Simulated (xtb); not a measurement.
# GFN1-xTB run of C6H8 (Bicyclo[3.1.0]hex-2-ene)

Aim: the electronic atomisation energy of C6H8 (Bicyclo[3.1.0]hex-2-ene) at GFN1-xTB, from 3 runs. 

Program for the calculation: xtb 6.7.1.

9 further runs of the same task are left out: 9 set aside as unsound or not needed.

### Step 1. The molecule

C6H8: 14 atoms, total charge 0, spin state singlet. SMILES: `C1=CC2CC2C1`. The coordinates come from a GFN2-xTB relaxation. This is one conformer, not always the lowest.

Bond lengths: C1–C2 1.326 Å, C2–C3 1.480 Å, C3–C4 1.507 Å, C3–C5 1.510 Å, C4–C5 1.496 Å, C1–C6 1.503 Å, C5–C6 1.518 Å, C1–H7 1.076 Å, C2–H8 1.076 Å, C3–H9 1.080 Å, C4–H10 1.080 Å, C4–H11 1.080 Å, C5–H12 1.080 Å, C6–H13 1.093 Å, C6–H14 1.093 Å. Some angles: C1–C2–C3 111.3°, C2–C1–C6 112.5°, C2–C3–C4 114.4°, C2–C3–C5 105.4°, C4–C3–C5 59.5°, C3–C4–C5 60.4°, C3–C5–C4 60.2°, C3–C5–C6 107.3°, C4–C5–C6 116.3°, C1–C6–C5 103.5°.

### Step 2. Energy and gradient at GFN1-xTB

coord reads:

```
$coord angs
     0.1185700     1.1444600     0.9766800  C
    -0.5552900     1.3223100    -0.1517000  C
    -0.7781800     0.0387100    -0.8531100  C
     0.4847600    -0.6627600    -1.2828100  C
    -0.1467200    -1.0131800     0.0276800  C
     0.4066500    -0.3054100     1.2509900  C
     0.4417500     1.9163300     1.6538500  H
    -0.9009500     2.2611300    -0.5484200  H
    -1.6883000    -0.1140000    -1.4138800  H
     1.4053800    -0.0985600    -1.2752500  H
     0.4125700    -1.3800500    -2.0867400  H
    -0.5833300    -1.9921500     0.1566800  H
     1.4772600    -0.4821300     1.3805700  H
    -0.0941600    -0.6346900     2.1654400  H
$end
```

The run is started by

```sh
$ xtb coord --grad --gfn 1 -c 0 -u 0 > run.log
```

The program printed:

```text
* xtb version 6.7.1
[...]
          :  # basis functions                  40          :
[...]
          :  # electrons                        32          :
[...]
          :  Hamiltonian                  GFN1-xTB          :
[...]
          :  net charge                          0          :
          :  unpaired electrons                  0          :
[...]
   *** convergence criteria satisfied after 8 iterations ***
[...]
         ::                     SUMMARY                     ::
         :::::::::::::::::::::::::::::::::::::::::::::::::::::
         :: total energy             -16.956491977727 Eh    ::
         :: gradient norm              0.010278638197 Eh/a0 ::
         :: HOMO-LUMO gap              4.810140778680 eV    ::
         ::.................................................::
         :: SCC energy               -17.231029361365 Eh    ::
         :: -> electrostatic           0.000530894638 Eh    ::
         :: repulsion energy           0.279713881288 Eh    ::
         :: dispersion energy         -0.005176497649 Eh    ::
         :: halogen bond corr.         0.000000000000 Eh    ::
         :: add. restraining           0.000000000000 Eh    ::
         :: total charge               0.000000000000 e     ::
         :::::::::::::::::::::::::::::::::::::::::::::::::::::
[...]
        16        2.0000           -0.4115685             -11.1993 (HOMO)
        17                         -0.2347991              -6.3892 (LUMO)
[...]
          | TOTAL ENERGY              -16.956491977727 Eh   |
          | GRADIENT NORM               0.010278638197 Eh/α |
          | HOMO-LUMO GAP               4.810140778680 eV   |
           -------------------------------------------------
[...]
```

Standard error:

```text
normal termination of xtb
```

Run time: 0.046 s. Hardware: 1 thread of Intel Xeon Platinum 8259CL at 2.50GHz (Skylake/Cascade Lake), shared host.

### Step 3. The C atom: the energy at GFN1-xTB

input.inp reads:

```
$chrg 0
$spin 2
$end
```

geom.xyz reads:

```xyz
1
start
C      0.00000000     0.00000000     0.00000000
```

Run the same way, it converges to -1.73932 Eh (log not shown).

### Step 4. The H atom: the energy at GFN1-xTB

xcontrol reads:

```
$chrg 0
$spin 1
$end
```

input.xyz reads:

```xyz
1
Bicyclo[3.1.0]hex-2-ene
H      0.00000000     0.00000000     0.00000000
```

Run the same way, it converges to -0.40143 Eh (log not shown).

### Step 5. Summary of results

Level: GFN1-xTB.

```
                           quantity          value
             molecule: total energy   -16.95649 Eh
            molecule: dipole moment         0.35 D
              molecule: HOMO energy      -11.20 eV
              molecule: LUMO energy       -6.39 eV
            molecule: HOMO–LUMO gap        4.81 eV
        molecule: dispersion energy  -13.59 kJ/mol
 molecule: largest force on an atom     0.187 eV/Å
               C atom: total energy    -1.73932 Eh
              C atom: dipole moment         0.00 D
C atom: HOMO energy (partly filled)      -10.05 eV
                C atom: LUMO energy      -10.05 eV
               H atom: total energy    -0.40143 Eh
              H atom: dipole moment         0.00 D
H atom: HOMO energy (partly filled)      -10.92 eV
      electronic atomisation energy      90.046 eV
```

In words: The method runs without spin polarisation, so open shells lack the exchange term that lowers high spin: such energies come out too high. Taking the molecule apart into free atoms costs 90.05 eV (8688 kJ/mol), before zero-point energy and without spin-orbit coupling. Tight-binding and semi-empirical models aren't fitted to free atoms, so this value can be far from the true one.
